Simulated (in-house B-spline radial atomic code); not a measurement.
**Fr⁷⁸⁺: excited configurations**

Aim: the energies of several excited configurations of Fr⁷⁸⁺ above a reference configuration, each from its own self-consistent run.

The numbers are computed with in-house B-spline radial atomic code version 1 (Dirac-Hartree-Fock, average of configuration, Fermi nucleus, basis-set limit), except any that are marked as measured or tabulated.

## (1) What is computed

| Quantity | Value |
| --- | --- |
| element | francium (Z = 87) |
| charge | +78 |
| electrons | 9 |
| configuration | [He] 2s2 2p5 |
| Hamiltonian | Dirac-Coulomb |
| nucleus | Fermi, rms radius 5.695 fm |

Outer shells as boxes (Hund's rule):

[He] 2s2 2p5
```
[He] core
2s [↑↓]
2p [↑↓][↑↓][↑ ]
```

The boxes draw the filling by Hund's rule, which heavy ions in jj coupling don't follow; these runs average over all states of the configuration.

Input settings:

```ini
Z = 87
electrons = 9.0
configuration = [He] 2s2 2p5
hamiltonian = dirac
method = hf
spin_polarised = False
nucleus = fermi
rms_radius = 5.6951
mass_number = 223
atomic_mass = 223.019734241
speed_of_light = 137.035999084
```

The reference is known from an earlier run: -15097.331075 hartree in all. Up to eight levels, counted from the top:

```
orbital  occupation  energy (eV)  <r> (bohr)
  1s1/2           2    -110153.1     0.01478
  2s1/2           2     -26393.1     0.06032
  2p1/2     1.66667     -25836.5     0.04910
  2p3/2     3.33333     -22794.8     0.05813
```

## (2) [He] 2s1 2p5 4d1

The settings differ from step 1 so:

```diff
@@ -2,3 +2,3 @@
 electrons = 9.0
-configuration = [He] 2s2 2p5
+configuration = [He] 2s1 2p5 4d1
 hamiltonian = dirac
```

Main fields of the result record, rounded:

```text
{
  "status": "converged",
  "iterations": 7,
  "energy [hartree]": {"total": -14327.6192846, "kinetic": 17845.2492302, "nuclear": -32774.0225722, "coulomb": 722.009475655, "exact_exchange": -120.855418178},
  "breit [hartree]": {"gaunt": 20.6013, "retardation": -1.67401, "frequency_dependence": -0.5296744},
  "qed [hartree]": {"self_energy": 23.45677, "uehling": -5.50059, "wichmann_kroll": 0.2743225},
  "recoil [hartree]": 0.02611075,
  "total_with_corrections [hartree]": -14290.9650534,
  "orbitals [hartree, bohr; first row names the columns]": [
    ["name", "occ", "eps", "<r>"],
    ["1s1/2", 2.0, -4063.0073, 0.014777],
    ["2s1/2", 1.0, -979.96045, 0.060097],
    ["2p1/2", 1.6667, -959.3501, 0.048889],
    ["2p3/2", 3.3333, -846.43492, 0.057874],
    ["4d3/2", 0.4, -201.9955, 0.2539],
    ["4d5/2", 0.6, -198.87577, 0.25888]
  ],
  "sum_r [bohr^k]": {"-1": 376.7971, "1": 0.6209353, "2": 0.09921641},
  "energy_minus_base [hartree]": 769.71179,
  "energy_minus_base_with_corrections [hartree]": 766.895549
}
```

Run time: 0.54 s. Hardware: 1 thread, shared host.

energy_minus_base is the energy less that of the reference run.

## (3) [He] 2s2 2p4 4f1

The settings differ from step 2 so:

```diff
@@ -2,3 +2,3 @@
 electrons = 9.0
-configuration = [He] 2s1 2p5 4d1
+configuration = [He] 2s2 2p4 4f1
 hamiltonian = dirac
```

From the record:

```text
{
  "status": "converged",
  "iterations": 7,
  "energy [hartree]": {"total": -14419.2810176, "kinetic": 18146.8334815, "nuclear": -33158.2191887, "coulomb": 717.815458299, "exact_exchange": -125.710768762},
  "breit [hartree]": {"gaunt": 20.04836, "retardation": -1.499909, "frequency_dependence": -0.4027571},
  "qed [hartree]": {"self_energy": 24.95958, "uehling": -5.876029, "wichmann_kroll": 0.2919808},
  "recoil [hartree]": 0.0282507,
  "total_with_corrections [hartree]": -14381.7315396,
  "orbitals [hartree, bohr; first row names the columns]": [
    ["name", "occ", "eps", "<r>"],
    ["1s1/2", 2.0, -4064.772, 0.014769],
    ["2s1/2", 2.0, -978.963, 0.060091],
    ["2p1/2", 1.3333, -960.95129, 0.048855],
    ["2p3/2", 2.6667, -848.11879, 0.057803],
    ["4f5/2", 0.42857, -197.58492, 0.22281],
    ["4f7/2", 0.57143, -196.18996, 0.2254]
  ],
  "sum_r [bohr^k]": {"-1": 381.2194, "1": 0.5932917, "2": 0.08006428},
  "energy_minus_base [hartree]": 678.050057,
  "energy_minus_base_with_corrections [hartree]": 676.129063
}
```

It took 0.46 s on 1 thread, shared host.

## (4) Configuration [He] 2s2 2p4 6p1

The settings differ from step 3 so:

```diff
@@ -2,3 +2,3 @@
 electrons = 9.0
-configuration = [He] 2s2 2p4 4f1
+configuration = [He] 2s2 2p4 6p1
 hamiltonian = dirac
```

From the record:

```text
{
  "status": "converged",
  "iterations": 7,
  "energy [hartree]": {"total": -14313.5163403, "kinetic": 18045.1385944, "nuclear": -32928.2808629, "coulomb": 695.401872841, "exact_exchange": -125.7759446},
  "breit [hartree]": {"gaunt": 20.10444, "retardation": -1.51037, "frequency_dependence": -0.4061392},
  "qed [hartree]": {"self_energy": 24.96771, "uehling": -5.87666, "wichmann_kroll": 0.2920226},
  "recoil [hartree]": 0.02792229,
  "total_with_corrections [hartree]": -14275.9174148,
  "orbitals [hartree, bohr; first row names the columns]": [
    ["name", "occ", "eps", "<r>"],
    ["1s1/2", 2.0, -4067.4702, 0.014769],
    ["2s1/2", 2.0, -981.81574, 0.060093],
    ["2p1/2", 1.3333, -963.78272, 0.048856],
    ["2p3/2", 2.6667, -850.9694, 0.057803],
    ["6p1/2", 0.33333, -93.506239, 0.61958],
    ["6p3/2", 0.66667, -89.781594, 0.64595]
  ],
  "sum_r [bohr^k]": {"-1": 378.5764, "1": 1.006167, "2": 0.4804512},
  "energy_minus_base [hartree]": 783.814734,
  "energy_minus_base_with_corrections [hartree]": 781.943188
}
```

Run time: 0.27 s. Hardware: 1 thread, shared host.

## (5) Run with [He] 2s2 2p4 4s1

The settings differ from step 4 so:

```diff
@@ -2,3 +2,3 @@
 electrons = 9.0
-configuration = [He] 2s2 2p4 6p1
+configuration = [He] 2s2 2p4 4s1
 hamiltonian = dirac
```

From the record:

```text
{
  "status": "converged",
  "iterations": 7,
  "energy [hartree]": {"total": -14442.7723626, "kinetic": 18214.5296191, "nuclear": -33247.7989695, "coulomb": 716.840142492, "exact_exchange": -126.343154688},
  "breit [hartree]": {"gaunt": 20.21439, "retardation": -1.522993, "frequency_dependence": -0.4003599},
  "qed [hartree]": {"self_energy": 25.15314, "uehling": -5.919842, "wichmann_kroll": 0.2940549},
  "recoil [hartree]": 0.02829174,
  "total_with_corrections [hartree]": -14404.9256806,
  "orbitals [hartree, bohr; first row names the columns]": [
    ["name", "occ", "eps", "<r>"],
    ["1s1/2", 2.0, -4064.565, 0.01477],
    ["2s1/2", 2.0, -979.38115, 0.060097],
    ["2p1/2", 1.3333, -961.18925, 0.048869],
    ["2p3/2", 2.6667, -848.44417, 0.05782],
    ["4s1/2", 1.0, -220.27958, 0.26767]
  ],
  "sum_r [bohr^k]": {"-1": 382.2498, "1": 0.6367526, "2": 0.1051172},
  "energy_minus_base [hartree]": 654.558712,
  "energy_minus_base_with_corrections [hartree]": 652.934922
}
```

Run time: 0.23 s. Hardware: 1 thread, shared host.

## (6) Run with [He] 2s1 2p6

The settings differ from step 5 so:

```diff
@@ -2,3 +2,3 @@
 electrons = 9.0
-configuration = [He] 2s2 2p4 4s1
+configuration = [He] 2s1 2p6
 hamiltonian = dirac
```

From the record:

```text
{
  "status": "converged",
  "iterations": 7,
  "energy [hartree]": {"total": -15000.6095378, "kinetic": 18642.3895046, "nuclear": -34340.4635083, "coulomb": 839.694864148, "exact_exchange": -142.230398188},
  "breit [hartree]": {"gaunt": 22.72744, "retardation": -1.933914, "frequency_dependence": -0.6309683},
  "qed [hartree]": {"self_energy": 23.63335, "uehling": -5.513514, "wichmann_kroll": 0.2752185},
  "recoil [hartree]": 0.02623908,
  "total_with_corrections [hartree]": -14962.0256862,
  "orbitals [hartree, bohr; first row names the columns]": [
    ["name", "occ", "eps", "<r>"],
    ["1s1/2", 2.0, -4046.4512, 0.014785],
    ["2s1/2", 1.0, -970.82464, 0.060308],
    ["2p1/2", 2.0, -947.85104, 0.049124],
    ["2p3/2", 4.0, -835.92899, 0.05818]
  ],
  "sum_r [bohr^k]": {"-1": 394.8022, "1": 0.4208481, "2": 0.0274456},
  "energy_minus_base [hartree]": 96.7215369,
  "energy_minus_base_with_corrections [hartree]": 95.8349167
}
```

It took 0.18 s on 1 thread, shared host.

## (7) Energies above the reference

| net move | configuration | energy above the reference (eV) | with Breit, QED, recoil (eV) | largest <r> (bohr) |
| --- | --- | --- | --- | --- |
| 2s → 2p | [He] 2s1 2p6 | 2631.93 | 2607.80 | 0.0603 |
| 2p → 4s | [He] 2s2 2p4 4s1 | 17811.4 | 17767.3 | 0.268 |
| 2p → 4f | [He] 2s2 2p4 4f1 | 18450.7 | 18398.4 | 0.225 |
| 2s → 4d | [He] 2s1 2p5 4d1 | 20944.9 | 20868.3 | 0.259 |
| 2p → 6p | [He] 2s2 2p4 6p1 | 21328.7 | 21277.8 | 0.646 |

Quantum defects of the promoted electron, δ = n − ζ/√(−2ε) with ζ = 79 and ε its orbital energy in hartree:

| promotion | δ |
| --- | --- |
| 2p → 4s | 0.236 |
| 2p → 4f | 0.018 |
| 2s → 4d | 0.051 |
| 2p → 6p | 0.145 |

At the bottom stands 2s → 2p (2631.93 eV), at the top 2p → 6p (21328.7 eV). Of those tabulated, the defect is largest for 4s (0.24) and least for 4f (0.02); at this charge much of the defect is relativistic. Two partly filled shells share a symmetry and can mix in the average, which may lower the energy, for: 2p → 6p. These are averages over configurations, without correlation, not spectroscopic levels.
